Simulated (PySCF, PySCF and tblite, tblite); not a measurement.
**C₅H₄N₂: telling isomers apart by computed NMR**

Can the signals of one isomer of C₅H₄N₂ be assigned among several candidates?

Computed with tblite 0.8.0 (tight binding) and PySCF 2.14.0 (DFT, with response routines of our own); each step states its level. Atoms count from 0 throughout.

## Step 1: The molecule as given

11 atoms, charge 0, multiplicity 1; geometry from: MMFF94s geometry. This is the first candidate.

Bonds of the start (Å): C1–C2 1.43, C2–C3 1.53, C2–C4 1.51, C2–H7 1.08, C3–C4 1.51, C3–H8 1.08, C3–H9 1.09, C4–C5 1.44, C4–H10 1.08, C5–N6 1.17, N0–C1 1.17.

## Step 2: GFN2-xTB relaxation, isomer A, conformer 1

What the job is given:

```
{"job": {"xc": "GFN2-xTB", "basis": "xTB", "kind": "relax"}, "charge": 0, "multiplicity": 1}
N      1.940400    -1.755600    -1.146600
C      1.071700    -1.325900    -0.497200
C      0.018000    -0.833900     0.334800
C     -1.117000    -0.057700    -0.328200
C     -0.153700     0.647000     0.602400
C      0.751000     1.609100     0.033700
N      1.479700     2.403300    -0.409700
H     -0.261500    -1.488200     1.150500
H     -1.061300     0.127100    -1.385800
H     -2.128200    -0.240600     0.045900
H     -0.533800     0.918200     1.574400
```

Run with:

```bash
> OMP_NUM_THREADS=1 python ens_run.py task.json out
```

One launch serves the whole session.

Output:

```text
step      E/eV     max force
  0    -502.77933    2.818
  1    -502.47659    8.902
  2    -502.85935    0.667
  3    -502.86606    0.296
  4    -502.86888    0.917
  5    -502.87076    0.654
  6    -502.87313    0.136
  7    -502.87392    0.070
  8    -502.87515    0.178
  9    -502.87556    0.116
 10    -502.87591    0.058
 11    -502.87622    0.096
 12    -502.87656    0.122
 13    -502.87681    0.080
 14    -502.87700    0.041
 15    -502.87718    0.074
 16    -502.87741    0.100
 17    -502.87771    0.102
 18    -502.87811    0.067
 19    -502.87857    0.060
 20    -502.87895    0.088
 21    -502.87918    0.078
 22    -502.87931    0.037
 23    -502.87931    0.037
 24    -502.87934    0.071
 25    -502.87942    0.020
 26    -502.87944    0.012
 27    -502.87947    0.022
 28    -502.87950    0.066
 29    -502.87953    0.048
 30    -502.87956    0.018
 31    -502.87959    0.016
 32    -502.87961    0.024
 33    -502.87963    0.020
 34    -502.87964    0.009
 35    -502.87965    0.009
 36    -502.87966    0.017
 37    -502.87967    0.019
 38    -502.87969    0.011
 39    -502.87970    0.009
 40    -502.87971    0.008
 41    -502.87971    0.009
 42    -502.87971    0.005
 43    -502.87972    0.004
 44    -502.87972    0.004
```

Relaxing gained 0.100 eV and moved the atoms by 0.05 Å on average (rms).

## Step 3: Shieldings, isomer A, conformer 1: PBE0/pcSseg-1

What the job is given:

```
{"job": {"xc": "PBE0", "basis": "pcSseg-1", "kind": "nmr", "pop": true}, "charge": 0, "multiplicity": 1}
N      1.935134    -1.659485    -1.131692
C      1.073503    -1.284040    -0.480568
C     -0.009828    -0.836958     0.327179
C     -1.128947    -0.068070    -0.317117
C     -0.174086     0.653044     0.592236
C      0.759524     1.566294     0.026271
N      1.498033     2.313237    -0.425379
H     -0.244403    -1.509745     1.144758
H     -1.054095     0.128917    -1.377041
H     -2.134814    -0.241663     0.034660
H     -0.514596     0.941140     1.580732
```

Output:

```text
coarse grid: 10040 points
cycle   1  E = -301.8556386524  dE =  1.235e+00  |g| = 5.719e-01  |ddm| = 3.236e+00
cycle   2  E = -301.4975285623  dE =  3.581e-01  |g| = 1.397e+00  |ddm| = 1.732e+00
cycle   3  E = -301.9384107736  dE = -4.409e-01  |g| = 7.039e-02  |ddm| = 1.181e+00
cycle   4  E = -301.9394136821  dE = -1.003e-03  |g| = 3.546e-02  |ddm| = 1.108e-01
cycle   5  E = -301.9397033788  dE = -2.897e-04  |g| = 7.683e-03  |ddm| = 3.693e-02
cycle   6  E = -301.9397173042  dE = -1.393e-05  |g| = 1.853e-03  |ddm| = 8.706e-03
cycle   7  E = -301.9397181172  dE = -8.130e-07  |g| = 2.868e-04  |ddm| = 2.100e-03
final grid: 99512 points
cycle   8  E = -301.9800990000  dE = -2.807e-05  |g| = 5.553e-03  |ddm| = 3.010e-02
cycle   9  E = -301.9800983621  dE =  6.379e-07  |g| = 5.909e-03  |ddm| = 1.052e-02
cycle  10  E = -301.9801066728  dE = -8.311e-06  |g| = 1.061e-03  |ddm| = 5.114e-03
cycle  11  E = -301.9801068766  dE = -2.038e-07  |g| = 5.016e-04  |ddm| = 1.155e-03
cycle  12  E = -301.9801069283  dE = -5.169e-08  |g| = 8.968e-05  |ddm| = 3.595e-04
cycle  13  E = -301.9801069301  dE = -1.818e-09  |g| = 1.950e-05  |ddm| = 1.012e-04
cycle  14  E = -301.9801069302  dE = -7.788e-11  |g| = 6.970e-06  |ddm| = 2.237e-05
converged SCF energy = -301.9801069302

GIAO shielding tensors (ppm)
atom      isotropic    diamagn.    paramagn.     s11        s22        s33       span
  0 N      -37.192     339.702    -376.893   -222.521   -199.883    310.830    533.351
  1 C       65.164     259.035    -193.871    -51.306    -45.499    292.297    343.604
  2 C      180.031     251.779     -71.748    151.188    170.826    218.079     66.891
  3 C      168.729     249.520     -80.791    139.971    169.471    196.745     56.774
  4 C      180.035     251.777     -71.742    151.210    170.819    218.076     66.866
  5 C       65.163     259.040    -193.877    -51.301    -45.503    292.294    343.595
  6 N      -37.169     339.701    -376.870   -222.499   -199.850    310.842    533.341
  7 H       30.092      28.840       1.253     22.978     27.064     40.235     17.257
  8 H       30.356      29.860       0.496     25.606     27.721     37.739     12.133
  9 H       30.397      29.559       0.837     25.255     25.664     40.271     15.016
 10 H       30.093      28.840       1.253     22.979     27.063     40.237     17.257
```

Run time: 9 s. Hardware: 1 thread of Arm Neoverse V2, shared host.

This run: HOMO -9.14 eV, LUMO -0.35 eV; dipole 6.40 D.

## Step 4: Single-point energy, isomer A, conformer 1: PBE0/def2-TZVP

Changed since step 3:

```diff
@@ -1,2 +1,2 @@
-{"job": {"xc": "PBE0", "basis": "pcSseg-1", "kind": "nmr", "pop": true}, "charge": 0, "multiplicity": 1}
+{"job": {"xc": "PBE0", "basis": "def2-TZVP", "kind": "sp"}, "charge": 0, "multiplicity": 1}
 N      1.935134    -1.659485    -1.131692
```

Output:

```text
coarse grid: 10040 points
cycle   1  E = -302.0520628760  dE =  1.226e+00  |g| = 5.873e-01  |ddm| = 2.911e+00
cycle   2  E = -301.6891103508  dE =  3.630e-01  |g| = 1.412e+00  |ddm| = 2.394e+00
cycle   3  E = -302.1366151044  dE = -4.475e-01  |g| = 8.386e-02  |ddm| = 1.687e+00
cycle   4  E = -302.1380061359  dE = -1.391e-03  |g| = 4.174e-02  |ddm| = 1.965e-01
cycle   5  E = -302.1384094129  dE = -4.033e-04  |g| = 8.127e-03  |ddm| = 3.665e-02
cycle   6  E = -302.1384245611  dE = -1.515e-05  |g| = 2.246e-03  |ddm| = 9.119e-03
cycle   7  E = -302.1384257461  dE = -1.185e-06  |g| = 4.353e-04  |ddm| = 2.882e-03
final grid: 99512 points
cycle   8  E = -302.1235025760  dE = -5.044e-05  |g| = 5.850e-03  |ddm| = 8.327e-02
cycle   9  E = -302.1235021294  dE =  4.466e-07  |g| = 5.931e-03  |ddm| = 1.571e-02
cycle  10  E = -302.1235103687  dE = -8.239e-06  |g| = 1.086e-03  |ddm| = 5.995e-03
cycle  11  E = -302.1235105469  dE = -1.783e-07  |g| = 6.626e-04  |ddm| = 1.617e-03
cycle  12  E = -302.1235106341  dE = -8.722e-08  |g| = 1.433e-04  |ddm| = 5.212e-04
cycle  13  E = -302.1235106387  dE = -4.587e-09  |g| = 2.605e-05  |ddm| = 1.351e-04
cycle  14  E = -302.1235106389  dE = -1.485e-10  |g| = 8.008e-06  |ddm| = 2.637e-05
converged SCF energy = -302.1235106389
```

It took 10 s on 1 thread of Arm Neoverse V2, shared host.

This run: HOMO -9.09 eV, LUMO -0.36 eV; dipole 6.49 D.

## Step 5: Couplings, isomer A, conformer 1: B3LYP/6-31G*+pcJ-1

Changed since step 4:

```diff
@@ -1,2 +1,2 @@
-{"job": {"xc": "PBE0", "basis": "def2-TZVP", "kind": "sp"}, "charge": 0, "multiplicity": 1}
+{"job": {"xc": "B3LYP", "basis": {"default": "6-31G*", "H": "pcJ-1"}, "nuclei": ["H", "F", "P", "Si", "B"], "kind": "j"}, "charge": 0, "multiplicity": 1}
 N      1.935134    -1.659485    -1.131692
```

Output:

```text
coarse grid: 10040 points
cycle   1  E = -302.3262933907  dE =  1.216e+00  |g| = 6.023e-01  |ddm| = 3.685e+00
cycle   2  E = -301.8821391794  dE =  4.442e-01  |g| = 1.514e+00  |ddm| = 2.136e+00
cycle   3  E = -302.4173653287  dE = -5.352e-01  |g| = 1.035e-01  |ddm| = 1.506e+00
cycle   4  E = -302.4198869694  dE = -2.522e-03  |g| = 4.105e-02  |ddm| = 1.626e-01
cycle   5  E = -302.4202754472  dE = -3.885e-04  |g| = 1.158e-02  |ddm| = 4.837e-02
cycle   6  E = -302.4203095969  dE = -3.415e-05  |g| = 1.910e-03  |ddm| = 1.380e-02
cycle   7  E = -302.4203104732  dE = -8.763e-07  |g| = 4.440e-04  |ddm| = 2.448e-03
final grid: 99512 points
cycle   8  E = -302.3671451876  dE = -2.566e-05  |g| = 4.959e-03  |ddm| = 1.930e-02
cycle   9  E = -302.3671386797  dE =  6.508e-06  |g| = 7.273e-03  |ddm| = 1.122e-02
cycle  10  E = -302.3671501239  dE = -1.144e-05  |g| = 2.797e-03  |ddm| = 7.742e-03
cycle  11  E = -302.3671518228  dE = -1.699e-06  |g| = 3.413e-04  |ddm| = 2.487e-03
cycle  12  E = -302.3671518479  dE = -2.515e-08  |g| = 8.166e-05  |ddm| = 3.841e-04
cycle  13  E = -302.3671518496  dE = -1.675e-09  |g| = 2.249e-05  |ddm| = 1.102e-04
cycle  14  E = -302.3671518497  dE = -1.068e-10  |g| = 7.687e-06  |ddm| = 2.463e-05
converged SCF energy = -302.3671518497

Indirect spin-spin couplings (Hz)
  i      j    bonds     total        FC       PSO       DSO        SD
  7 H    8 H    3      6.264     7.057     1.958    -2.752         -
  7 H    9 H    3      9.819     9.778     0.372    -0.332         -
  7 H   10 H    3      9.117     8.953     0.239    -0.075         -
  8 H    9 H    2     -7.685    -7.026     2.324    -2.982         -
  8 H   10 H    3      6.259     7.052     1.958    -2.752         -
  9 H   10 H    3      9.816     9.776     0.373    -0.332         -
```

Run time: 6.6 s. Hardware: 1 thread of Arm Neoverse V2, shared host.

In short: HOMO -8.56 eV, LUMO -0.32 eV; dipole 6.20 D.

## Step 6: The ensemble, isomer A: properties at PBE0/pcSseg-1

What the job is given:

```
{"job": {"study": "conf", "smiles": "N#C[C@@H]1C[C@@H]1C#N", "search": {"seed": 7598, "n_embed": 45, "ff_keep": 10, "window": 2.5, "nmax": 6, "temps": [250, 298.15, 350], "t_ref": 298.15, "order": 0.002}, "level": {"nmr": {"xc": "PBE0", "basis": "pcSseg-1"}, "sp": {"xc": "PBE0", "basis": "def2-TZVP"}, "j": {"xc": "B3LYP", "basis": {"default": "6-31G*", "H": "pcJ-1"}, "nuclei": ["H", "F", "P", "Si", "B"]}}, "kind": "conf"}, "charge": 0, "multiplicity": 1}
N      1.935134    -1.659485    -1.131692
C      1.073503    -1.284040    -0.480568
C     -0.009828    -0.836958     0.327179
C     -1.128947    -0.068070    -0.317117
C     -0.174086     0.653044     0.592236
C      0.759524     1.566294     0.026271
N      1.498033     2.313237    -0.425379
H     -0.244403    -1.509745     1.144758
H     -1.054095     0.128917    -1.377041
H     -2.134814    -0.241663     0.034660
H     -0.514596     0.941140     1.580732
```

Output:

```text
conformer  sym    E(xTB)   E(DFT)   G(298.15 K)  weight  dipole/D
    1     Cs      0.000    0.000    0.000   1.0000    6.492

mean shielding (ppm) by class
class atoms           250 K   298.15 K      350 K
  0 N  0,6           -37.18     -37.18     -37.18
  1 C  1,5           65.163     65.163     65.163
  2 C  2,4          180.033    180.033    180.033
  3 C  3            168.729    168.729    168.729
  4 H  7,10          30.093     30.093     30.093
  5 H  8             30.355     30.355     30.355
  6 H  9             30.397     30.397     30.397
```

The search (ETKDG and KDG, MMFF94s, GFN2-xTB) embedded 45 structures, kept 1 distinct ones after the force field and 1 after xTB; 1 was carried on (window 2.5 kcal/mol at the search's own energies). Energies: PBE0/def2-TZVP with D3(BJ).

Conformer by conformer (298 K):

```
no.  group  mirror pair  ΔE xTB  ΔE DFT    ΔG  weight (%)  μ (D)     A, B, C (GHz)
  1     Cs           no    0.00    0.00  0.00       100.0   6.49  4.01, 2.53, 1.73
```

Energies in kcal/mol. ΔG holds xTB vibrations and rotation, symmetry numbers and mirror pairs.

Shifts against references run at the same level (1H TMS 31.72, 15N NH3 267.7, 13C TMS 186.9 ppm of shielding), by class of atoms, at 298 K:

```
  atoms                               environment  average
 C1, C5                            nitrile carbon    121.8
     C3                three-membered-ring carbon     18.2
 C2, C4                three-membered-ring carbon      6.9
H7, H10  hydrogen on a three-membered-ring carbon     1.62
     H8  hydrogen on a three-membered-ring carbon     1.36
     H9  hydrogen on a three-membered-ring carbon     1.32
 N0, N6                          nitrile nitrogen    304.9
```

Couplings (Hz, B3LYP/6-31G*+pcJ-1; one pair named for each class), from conformers that hold 100 % of the weight:

```
  pair  bonds  average
 H8–H9      2     -7.7
 H7–H9      3      9.8
H7–H10      3      9.1
 H7–H8      3      6.3
```

Effective distances for nuclear Overhauser effects, ⟨r⁻⁶⟩^(−1/6) over all pairs of two classes (Å): H8···H9 1.82; H7···H9 2.53; H7···H8 3.11.

## Step 7: GFN2-xTB relaxation, isomer B, conformer 1

What the job is given:

```
{"job": {"xc": "GFN2-xTB", "basis": "xTB", "kind": "relax"}, "charge": 0, "multiplicity": 1}
N      3.002400     0.646500    -0.310900
C      1.919700     0.208300    -0.361100
C      0.603700    -0.334900    -0.385500
C     -0.127000    -0.605200     0.896900
C     -0.550400     0.554400     0.059300
C     -1.788900     0.485500    -0.677200
N     -2.775800     0.416900    -1.272400
H      0.416700    -1.019700    -1.200300
H      0.381400    -0.400900     1.844200
H     -0.768800    -1.490600     0.952200
H     -0.307700     1.542500     0.429000
```

Output:

```text
step      E/eV     max force
  0    -502.85880    3.003
  1    -502.62865    9.993
  2    -502.91521    0.798
  3    -502.91789    0.940
  4    -502.92225    0.482
  5    -502.92545    0.279
  6    -502.92737    0.087
  7    -502.92829    0.068
  8    -502.92866    0.063
  9    -502.92893    0.029
 10    -502.92893    0.029
 11    -502.92898    0.050
 12    -502.92913    0.071
 13    -502.92930    0.043
 14    -502.92938    0.037
 15    -502.92947    0.030
 16    -502.92959    0.050
 17    -502.92965    0.103
 18    -502.92974    0.043
 19    -502.92980    0.020
 20    -502.92985    0.015
 21    -502.92987    0.015
 22    -502.92989    0.011
 23    -502.92991    0.013
 24    -502.92993    0.012
 25    -502.92994    0.007
 26    -502.92994    0.005
 27    -502.92994    0.005
 28    -502.92994    0.005
 29    -502.92994    0.004
```

Gain 0.071 eV; displacement 0.03 Å root mean square.

## Step 8: Shieldings, isomer B, conformer 1: PBE0/pcSseg-1

What the job is given:

```
{"job": {"xc": "PBE0", "basis": "pcSseg-1", "kind": "nmr", "pop": false}, "charge": 0, "multiplicity": 1}
N      2.959673     0.646488    -0.302059
C      1.907863     0.198848    -0.346029
C      0.594518    -0.343261    -0.384653
C     -0.125302    -0.613139     0.906339
C     -0.550069     0.556944     0.064865
C     -1.767463     0.480796    -0.664782
N     -2.743030     0.402043    -1.257020
H      0.412664    -1.005043    -1.224220
H      0.389305    -0.399954     1.831611
H     -0.773291    -1.476315     0.943973
H     -0.299444     1.555263     0.406012
```

Output:

```text
coarse grid: 10040 points
cycle   1  E = -301.8637264143  dE =  1.229e+00  |g| = 5.587e-01  |ddm| = 3.224e+00
cycle   2  E = -301.5400727280  dE =  3.237e-01  |g| = 1.336e+00  |ddm| = 1.693e+00
cycle   3  E = -301.9418771141  dE = -4.018e-01  |g| = 6.479e-02  |ddm| = 1.149e+00
cycle   4  E = -301.9426761231  dE = -7.990e-04  |g| = 3.401e-02  |ddm| = 8.628e-02
cycle   5  E = -301.9429433433  dE = -2.672e-04  |g| = 8.509e-03  |ddm| = 3.493e-02
cycle   6  E = -301.9429609737  dE = -1.763e-05  |g| = 1.194e-03  |ddm| = 8.526e-03
cycle   7  E = -301.9429612946  dE = -3.210e-07  |g| = 3.245e-04  |ddm| = 1.308e-03
final grid: 99512 points
cycle   8  E = -301.9826169549  dE = -2.762e-05  |g| = 5.786e-03  |ddm| = 2.689e-02
cycle   9  E = -301.9826161966  dE =  7.583e-07  |g| = 6.176e-03  |ddm| = 1.036e-02
cycle  10  E = -301.9826252790  dE = -9.082e-06  |g| = 1.002e-03  |ddm| = 5.222e-03
cycle  11  E = -301.9826254587  dE = -1.797e-07  |g| = 4.852e-04  |ddm| = 1.132e-03
cycle  12  E = -301.9826255073  dE = -4.862e-08  |g| = 8.212e-05  |ddm| = 3.471e-04
cycle  13  E = -301.9826255087  dE = -1.411e-09  |g| = 2.810e-05  |ddm| = 7.499e-05
cycle  14  E = -301.9826255088  dE = -1.330e-10  |g| = 1.406e-05  |ddm| = 2.865e-05
converged SCF energy = -301.9826255088

GIAO shielding tensors (ppm)
atom      isotropic    diamagn.    paramagn.     s11        s22        s33       span
  0 N      -31.368     339.302    -370.671   -212.064   -193.252    311.210    523.275
  1 C       63.424     258.237    -194.814    -53.771    -49.879    293.922    347.694
  2 C      179.439     251.475     -72.035    149.725    169.385    219.209     69.484
  3 C      168.169     249.189     -81.020    139.220    167.419    197.867     58.648
  4 C      179.447     251.469     -72.022    149.745    169.382    219.213     69.468
  5 C       63.411     258.242    -194.831    -53.781    -49.903    293.918    347.699
  6 N      -31.361     339.302    -370.663   -212.068   -193.244    311.230    523.298
  7 H       30.046      29.180       0.866     23.349     28.061     38.727     15.378
  8 H       30.293      29.679       0.614     25.342     26.583     38.955     13.613
  9 H       30.293      29.679       0.614     25.341     26.583     38.955     13.614
 10 H       30.047      29.180       0.867     23.351     28.060     38.730     15.378
```

Wall time 7.7 s (1 thread of Arm Neoverse V2, shared host).

This run: HOMO -9.14 eV, LUMO -0.52 eV; dipole 2.66 D.

## Step 9: Single-point energy, isomer B, conformer 1: PBE0/def2-TZVP

Changed since step 8:

```diff
@@ -1,2 +1,2 @@
-{"job": {"xc": "PBE0", "basis": "pcSseg-1", "kind": "nmr", "pop": false}, "charge": 0, "multiplicity": 1}
+{"job": {"xc": "PBE0", "basis": "def2-TZVP", "kind": "sp"}, "charge": 0, "multiplicity": 1}
 N      2.959673     0.646488    -0.302059
```

Output:

```text
coarse grid: 10040 points
cycle   1  E = -302.0603879646  dE =  1.219e+00  |g| = 5.744e-01  |ddm| = 2.872e+00
cycle   2  E = -301.7332824639  dE =  3.271e-01  |g| = 1.350e+00  |ddm| = 2.231e+00
cycle   3  E = -302.1402620566  dE = -4.070e-01  |g| = 7.751e-02  |ddm| = 1.551e+00
cycle   4  E = -302.1414115757  dE = -1.150e-03  |g| = 3.909e-02  |ddm| = 1.422e-01
cycle   5  E = -302.1417605722  dE = -3.490e-04  |g| = 9.493e-03  |ddm| = 3.178e-02
cycle   6  E = -302.1417822788  dE = -2.171e-05  |g| = 1.456e-03  |ddm| = 9.633e-03
cycle   7  E = -302.1417827641  dE = -4.853e-07  |g| = 3.966e-04  |ddm| = 2.099e-03
final grid: 99512 points
cycle   8  E = -302.1262323766  dE = -5.103e-05  |g| = 6.074e-03  |ddm| = 8.748e-02
cycle   9  E = -302.1262311141  dE =  1.262e-06  |g| = 6.417e-03  |ddm| = 1.268e-02
cycle  10  E = -302.1262405969  dE = -9.483e-06  |g| = 1.564e-03  |ddm| = 5.190e-03
cycle  11  E = -302.1262410475  dE = -4.506e-07  |g| = 6.532e-04  |ddm| = 1.963e-03
cycle  12  E = -302.1262411326  dE = -8.513e-08  |g| = 1.231e-04  |ddm| = 4.587e-04
cycle  13  E = -302.1262411359  dE = -3.302e-09  |g| = 3.773e-05  |ddm| = 1.233e-04
cycle  14  E = -302.1262411361  dE = -2.287e-10  |g| = 1.970e-05  |ddm| = 4.223e-05
converged SCF energy = -302.1262411361
```

Wall time 9.8 s (1 thread of Arm Neoverse V2, shared host).

This run: HOMO -9.10 eV, LUMO -0.55 eV; dipole 2.70 D.

## Step 10: Couplings, isomer B, conformer 1: B3LYP/6-31G*+pcJ-1

Changed since step 9:

```diff
@@ -1,2 +1,2 @@
-{"job": {"xc": "PBE0", "basis": "def2-TZVP", "kind": "sp"}, "charge": 0, "multiplicity": 1}
+{"job": {"xc": "B3LYP", "basis": {"default": "6-31G*", "H": "pcJ-1"}, "nuclei": ["H", "F", "P", "Si", "B"], "kind": "j"}, "charge": 0, "multiplicity": 1}
 N      2.959673     0.646488    -0.302059
```

Output:

```text
coarse grid: 10040 points
cycle   1  E = -302.3349176941  dE =  1.209e+00  |g| = 5.889e-01  |ddm| = 3.660e+00
cycle   2  E = -301.9340669805  dE =  4.009e-01  |g| = 1.447e+00  |ddm| = 2.063e+00
cycle   3  E = -302.4210498360  dE = -4.870e-01  |g| = 9.784e-02  |ddm| = 1.449e+00
cycle   4  E = -302.4232569056  dE = -2.207e-03  |g| = 4.063e-02  |ddm| = 1.337e-01
cycle   5  E = -302.4236407439  dE = -3.838e-04  |g| = 1.187e-02  |ddm| = 4.874e-02
cycle   6  E = -302.4236770675  dE = -3.632e-05  |g| = 1.323e-03  |ddm| = 1.279e-02
cycle   7  E = -302.4236774139  dE = -3.464e-07  |g| = 6.033e-04  |ddm| = 1.627e-03
final grid: 99512 points
cycle   8  E = -302.3698465865  dE = -2.595e-05  |g| = 5.108e-03  |ddm| = 2.093e-02
cycle   9  E = -302.3698407654  dE =  5.821e-06  |g| = 7.146e-03  |ddm| = 1.087e-02
cycle  10  E = -302.3698520506  dE = -1.129e-05  |g| = 2.676e-03  |ddm| = 7.594e-03
cycle  11  E = -302.3698536022  dE = -1.552e-06  |g| = 3.632e-04  |ddm| = 2.420e-03
cycle  12  E = -302.3698536313  dE = -2.909e-08  |g| = 7.202e-05  |ddm| = 3.633e-04
cycle  13  E = -302.3698536322  dE = -9.488e-10  |g| = 4.287e-05  |ddm| = 9.011e-05
cycle  14  E = -302.3698536326  dE = -3.569e-10  |g| = 1.595e-05  |ddm| = 4.292e-05
converged SCF energy = -302.3698536326

Indirect spin-spin couplings (Hz)
  i      j    bonds     total        FC       PSO       DSO        SD
  7 H    8 H    3      6.127     6.918     1.954    -2.744         -
  7 H    9 H    3     10.517    10.434     0.268    -0.185         -
  7 H   10 H    3      4.412     5.126     1.940    -2.654         -
  8 H    9 H    2     -7.690    -7.023     2.324    -2.991         -
  8 H   10 H    3     10.517    10.434     0.268    -0.186         -
  9 H   10 H    3      6.123     6.913     1.954    -2.744         -
```

Wall time 6.7 s (1 thread of Arm Neoverse V2, shared host).

This run: HOMO -8.56 eV, LUMO -0.40 eV; dipole 2.54 D.

(Part 1 of 2 ends here.)
